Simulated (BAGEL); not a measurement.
# triplet GeSiH6O: levels of theory compared

Wanted: a comparison of 5 runs (UHF/3-21G, ROHF/6-31G*, UHF/6-31G*, ROHF/def2-SVP, UHF/def2-SVP) of triplet GeSiH6O. 

The results are computed with BAGEL 1.2.2.

2 further runs of the same task are left out: 2 that didn't finish.

## 1. The molecule

The species is GeSiH6O (9 atoms), meant as a triplet with charge 0. As SMILES of the parent species, `[SiH3][O][GeH3]`. Geometry: relaxed at PBE0-D4/def2-TZVP. That shape belongs to the parent species and isn't relaxed for this state.

Bond lengths: Si1–O2 1.633 Å, O2–Ge3 1.776 Å, Si1–H4 1.490 Å, Si1–H5 1.484 Å, Si1–H6 1.490 Å, Ge3–H7 1.532 Å, Ge3–H8 1.538 Å, Ge3–H9 1.538 Å. Some angles: Si1–O2–Ge3 134.7°, O2–Si1–H4 111.0°, O2–Si1–H5 108.2°, O2–Si1–H6 111.0°, O2–Ge3–H7 105.5°, O2–Ge3–H8 108.4°, O2–Ge3–H9 108.4°, H4–Si1–H5 109.4°, H4–Si1–H6 107.8°, H5–Si1–H6 109.4°.

## 2. A single-point energy at UHF/3-21G (density fitting with qzvpp-jkfit) (run 1)

The input, hf.json:

```json
{ "bagel": [

{
  "title": "molecule",
  "basis": "3-21g",
  "df_basis": "qzvpp-jkfit",
  "angstrom": true,
  "geometry": [
    { "atom": "Si", "xyz": [   -0.686600,    1.033100,   -0.921400 ] },
    { "atom": "O", "xyz": [    0.592700,    0.201900,   -0.339400 ] },
    { "atom": "Ge", "xyz": [    0.809800,   -1.049500,    0.901700 ] },
    { "atom": "H", "xyz": [   -1.697500,    0.113200,   -1.514500 ] },
    { "atom": "H", "xyz": [   -0.195800,    1.964800,   -1.966700 ] },
    { "atom": "H", "xyz": [   -1.355600,    1.810800,    0.159300 ] },
    { "atom": "H", "xyz": [    2.310800,   -1.355600,    0.917000 ] },
    { "atom": "H", "xyz": [   -0.018800,   -2.280500,    0.498400 ] },
    { "atom": "H", "xyz": [    0.329300,   -0.484400,    2.248700 ] }
  ]
},
{ "title": "uhf", "nopen": 2 },
{ "title": "print", "file": "orbitals.molden", "orbitals": true }

]}
```

Command:

```bash
$ BAGEL_NUM_THREADS=1 BAGEL hf.json > hf.out
```

The log of the run:

```text
* using 1 threads per process

  ===============================================================
  ===============================================================

  *** Geometry ***

  { "atom" : "Si", "xyz" : [     -1.297486,      1.952276,     -1.741194 ] },
  { "atom" : "O", "xyz" : [      1.120041,      0.381536,     -0.641373 ] },
  { "atom" : "Ge", "xyz" : [      1.530300,     -1.983268,      1.703966 ] },
[... 5 lines of this table left out ...]
  { "atom" : "H", "xyz" : [      0.622287,     -0.915383,      4.249427 ] },

  Number of auxiliary basis functions:      579

  Since a DF basis is specified, we compute 2- and 3-index integrals:
    o Being stored without compression. Storage requirement is 0.015 GB

  Number of basis functions:       56
  Number of electrons      :       60

    * METHOD: MOLECULE                             0.29

  *** Open-shell HF ***

  === Nuclear Repulsion ===
   267.0006156898

      * DIIS with orbital gradients will be used.

  === UHF iteration (3-21g) ===
      0      -2430.22176930          0.04358807           0.15
      1      -2430.28084319          0.04487927           0.14
      2      -2430.33935212          0.03764633           0.14
[... 21 lines of this table left out ...]
     24      -2430.46770790          0.00000001           0.13
    * SCF iteration converged.

    * S^2 (UHF) is 2.0077

    * Permanent dipole moment:
           (    0.226465,    -0.361857,     0.326783) a.u.

    * METHOD: UHF                                  3.62

    * METHOD: PRINT                                0.01

  ===============================================================
```

It took 4.2 s on 1 thread of Arm Neoverse V1, shared host; peak memory 0.11 GiB.

## 3. A single-point energy at ROHF/6-31G(d) (density fitting with qzvpp-jkfit, spherical functions) (run 2)

The input, job.json:

```json
{ "bagel": [

{
  "title": "molecule",
  "basis": "6-31gs.json",
  "df_basis": "qzvpp-jkfit",
  "angstrom": true,
  "geometry": [
    { "atom": "Si", "xyz": [   -0.686600,    1.033100,   -0.921400 ] },
    { "atom": "O", "xyz": [    0.592700,    0.201900,   -0.339400 ] },
    { "atom": "Ge", "xyz": [    0.809800,   -1.049500,    0.901700 ] },
    { "atom": "H", "xyz": [   -1.697500,    0.113200,   -1.514500 ] },
    { "atom": "H", "xyz": [   -0.195800,    1.964800,   -1.966700 ] },
    { "atom": "H", "xyz": [   -1.355600,    1.810800,    0.159300 ] },
    { "atom": "H", "xyz": [    2.310800,   -1.355600,    0.917000 ] },
    { "atom": "H", "xyz": [   -0.018800,   -2.280500,    0.498400 ] },
    { "atom": "H", "xyz": [    0.329300,   -0.484400,    2.248700 ] }
  ]
},
{ "title": "rohf", "nopen": 2 },
{ "title": "print", "file": "orbitals.molden", "orbitals": true }

]}
```

The basis set 6-31G* is read from a file made from the Basis Set Exchange's data (not shown).

Command:

```bash
$ BAGEL_NUM_THREADS=1 BAGEL job.json > job.out
```

The log of the run:

```text
* using 1 threads per process

  ===============================================================
  ===============================================================

  *** Geometry ***

  { "atom" : "Si", "xyz" : [     -1.297486,      1.952276,     -1.741194 ] },
  { "atom" : "O", "xyz" : [      1.120041,      0.381536,     -0.641373 ] },
  { "atom" : "Ge", "xyz" : [      1.530300,     -1.983268,      1.703966 ] },
[... 5 lines of this table left out ...]
  { "atom" : "H", "xyz" : [      0.622287,     -0.915383,      4.249427 ] },

  Number of auxiliary basis functions:      579

  Since a DF basis is specified, we compute 2- and 3-index integrals:
    o Being stored without compression. Storage requirement is 0.027 GB

  Number of basis functions:       76
  Number of electrons      :       60

    * METHOD: MOLECULE                             0.38

  *** Open-shell HF ***

  === Nuclear Repulsion ===
   267.0006156898

      * DIIS with orbital gradients will be used.

  === ROHF iteration (6-31gs.json) ===
      0      -2441.79744340          0.04243056           0.20
      1      -2441.77523335          0.05121463           0.20
      2      -2441.77323518          0.04859686           0.20
[... 31 lines of this table left out ...]
     34      -2442.12677968          0.00000001           0.19
    * SCF iteration converged.

    * S^2 (ROHF) is 2.0000

    * Permanent dipole moment:
           (    0.303281,    -0.479102,     0.430617) a.u.

    * METHOD: ROHF                                 7.05

    * METHOD: PRINT                                0.01

  ===============================================================
```

It took 7.8 s on 1 thread of Arm Neoverse V1, shared host; peak memory 0.14 GiB.

## 4. A single-point energy at UHF/6-31G(d) (density fitting with qzvpp-jkfit, spherical functions) (run 3)

The input, calc.json:

```json
{ "bagel" : [

{
  "title" : "molecule",
  "basis" : "6-31gs.json",
  "df_basis" : "qzvpp-jkfit",
  "angstrom" : true,
  "geometry" : [
    { "atom" : "Si", "xyz" : [   -0.686600,    1.033100,   -0.921400 ] },
    { "atom" : "O", "xyz" : [    0.592700,    0.201900,   -0.339400 ] },
    { "atom" : "Ge", "xyz" : [    0.809800,   -1.049500,    0.901700 ] },
    { "atom" : "H", "xyz" : [   -1.697500,    0.113200,   -1.514500 ] },
    { "atom" : "H", "xyz" : [   -0.195800,    1.964800,   -1.966700 ] },
    { "atom" : "H", "xyz" : [   -1.355600,    1.810800,    0.159300 ] },
    { "atom" : "H", "xyz" : [    2.310800,   -1.355600,    0.917000 ] },
    { "atom" : "H", "xyz" : [   -0.018800,   -2.280500,    0.498400 ] },
    { "atom" : "H", "xyz" : [    0.329300,   -0.484400,    2.248700 ] }
  ]
},
{
  "title" : "uhf",
  "nopen" : 2
},
{
  "title" : "print",
  "file" : "orbitals.molden",
  "orbitals" : true
}

]}
```

The basis set 6-31G* is read from a file made from the Basis Set Exchange's data (not shown).

Command:

```bash
$ BAGEL_NUM_THREADS=1 BAGEL calc.json > calc.out
```

The log of the run:

```text
* using 1 threads per process

  ===============================================================
  ===============================================================

  *** Geometry ***

  { "atom" : "Si", "xyz" : [     -1.297486,      1.952276,     -1.741194 ] },
  { "atom" : "O", "xyz" : [      1.120041,      0.381536,     -0.641373 ] },
  { "atom" : "Ge", "xyz" : [      1.530300,     -1.983268,      1.703966 ] },
[... 5 lines of this table left out ...]
  { "atom" : "H", "xyz" : [      0.622287,     -0.915383,      4.249427 ] },

  Number of auxiliary basis functions:      579

  Since a DF basis is specified, we compute 2- and 3-index integrals:
    o Being stored without compression. Storage requirement is 0.027 GB

  Number of basis functions:       76
  Number of electrons      :       60

    * METHOD: MOLECULE                             0.37

  *** Open-shell HF ***

  === Nuclear Repulsion ===
   267.0006156898

      * DIIS with orbital gradients will be used.

  === UHF iteration (6-31gs.json) ===
      0      -2441.79744340          0.04243056           0.20
      1      -2441.78976497          0.05035730           0.20
      2      -2441.80927952          0.04689384           0.19
[... 28 lines of this table left out ...]
     31      -2442.13232020          0.00000001           0.20
    * SCF iteration converged.

    * S^2 (UHF) is 2.0109

    * Permanent dipole moment:
           (    0.333257,    -0.535758,     0.482449) a.u.

    * METHOD: UHF                                  6.50

    * METHOD: PRINT                                0.01

  ===============================================================
```

Wall time 7.2 s (1 thread of Arm Neoverse V1, shared host); peak memory 0.14 GiB.

Run 4 isn't shown in full; the table further down has it.

## 5. A single-point energy at UHF/def2-SVP (density fitting with qzvpp-jkfit) (run 5)

The input, calc.json:

```json
{ "bagel": [

{
  "title": "molecule",
  "basis": "svp",
  "df_basis": "qzvpp-jkfit",
  "angstrom": "true",
  "geometry": [
    { "atom": "Si", "xyz": [      -0.686600,       1.033100,      -0.921400 ] },
    { "atom": "O", "xyz": [       0.592700,       0.201900,      -0.339400 ] },
    { "atom": "Ge", "xyz": [       0.809800,      -1.049500,       0.901700 ] },
    { "atom": "H", "xyz": [      -1.697500,       0.113200,      -1.514500 ] },
    { "atom": "H", "xyz": [      -0.195800,       1.964800,      -1.966700 ] },
    { "atom": "H", "xyz": [      -1.355600,       1.810800,       0.159300 ] },
    { "atom": "H", "xyz": [       2.310800,      -1.355600,       0.917000 ] },
    { "atom": "H", "xyz": [      -0.018800,      -2.280500,       0.498400 ] },
    { "atom": "H", "xyz": [       0.329300,      -0.484400,       2.248700 ] }
  ]
},

{
  "title": "uhf",
  "nopen": 2
},

{
  "title": "print",
  "file": "orbitals.molden",
  "orbitals": "true"
}

]}
```

Command:

```bash
$ BAGEL_NUM_THREADS=1 BAGEL calc.json > calc.out
```

The log of the run:

```text
* using 1 threads per process

  ===============================================================
  ===============================================================

  *** Geometry ***

  { "atom" : "Si", "xyz" : [     -1.297486,      1.952276,     -1.741194 ] },
  { "atom" : "O", "xyz" : [      1.120041,      0.381536,     -0.641373 ] },
  { "atom" : "Ge", "xyz" : [      1.530300,     -1.983268,      1.703966 ] },
[... 5 lines of this table left out ...]
  { "atom" : "H", "xyz" : [      0.622287,     -0.915383,      4.249427 ] },

  Number of auxiliary basis functions:      579

  Since a DF basis is specified, we compute 2- and 3-index integrals:
    o Being stored without compression. Storage requirement is 0.041 GB

  Number of basis functions:       94
  Number of electrons      :       60

    * METHOD: MOLECULE                             0.37

  *** Open-shell HF ***

  === Nuclear Repulsion ===
   267.0006156898

      * DIIS with orbital gradients will be used.

  === UHF iteration (svp) ===
      0      -2441.74044208          0.03185172           0.25
      1      -2441.75783958          0.03655452           0.25
      2      -2441.78018009          0.03334906           0.25
[... 35 lines of this table left out ...]
     38      -2442.02809041          0.00000001           0.24
    * SCF iteration converged.

    * S^2 (UHF) is 2.0121

    * Permanent dipole moment:
           (    0.235249,    -0.506223,     0.472742) a.u.

    * METHOD: UHF                                 10.20

    * METHOD: PRINT                                0.02

  ===============================================================
```

Wall time 11 s (1 thread of Arm Neoverse V1, shared host); peak memory 0.16 GiB.

## 6. The series

```
run                                                                level   energy (Eh)  dipole moment (D)   ⟨S²⟩  wall time
  1                         UHF/3-21G (density fitting with qzvpp-jkfit)  -2430.467708               1.37  2.008      4.2 s
  2  ROHF/6-31G* (density fitting with qzvpp-jkfit, spherical functions)  -2442.126780               1.81  2.000      7.8 s
  3   UHF/6-31G* (density fitting with qzvpp-jkfit, spherical functions)  -2442.132320               2.02  2.011      7.2 s
  4                     ROHF/def2-SVP (density fitting with qzvpp-jkfit)  -2442.022093               1.66  2.000      9.3 s
  5                      UHF/def2-SVP (density fitting with qzvpp-jkfit)  -2442.028090               1.86  2.012       11 s
```

## 7. What came out

```
            quantity           value
 run 5: total energy  -2442.02809 Eh
run 5: dipole moment          1.86 D
         run 5: ⟨S²⟩           2.012
```

**Reading.** The dipole moment (its size) runs from 1.37 D (UHF/3-21G) to 2.02 D (UHF/6-31G*). All runs together took 39 s, the longest 11 s.
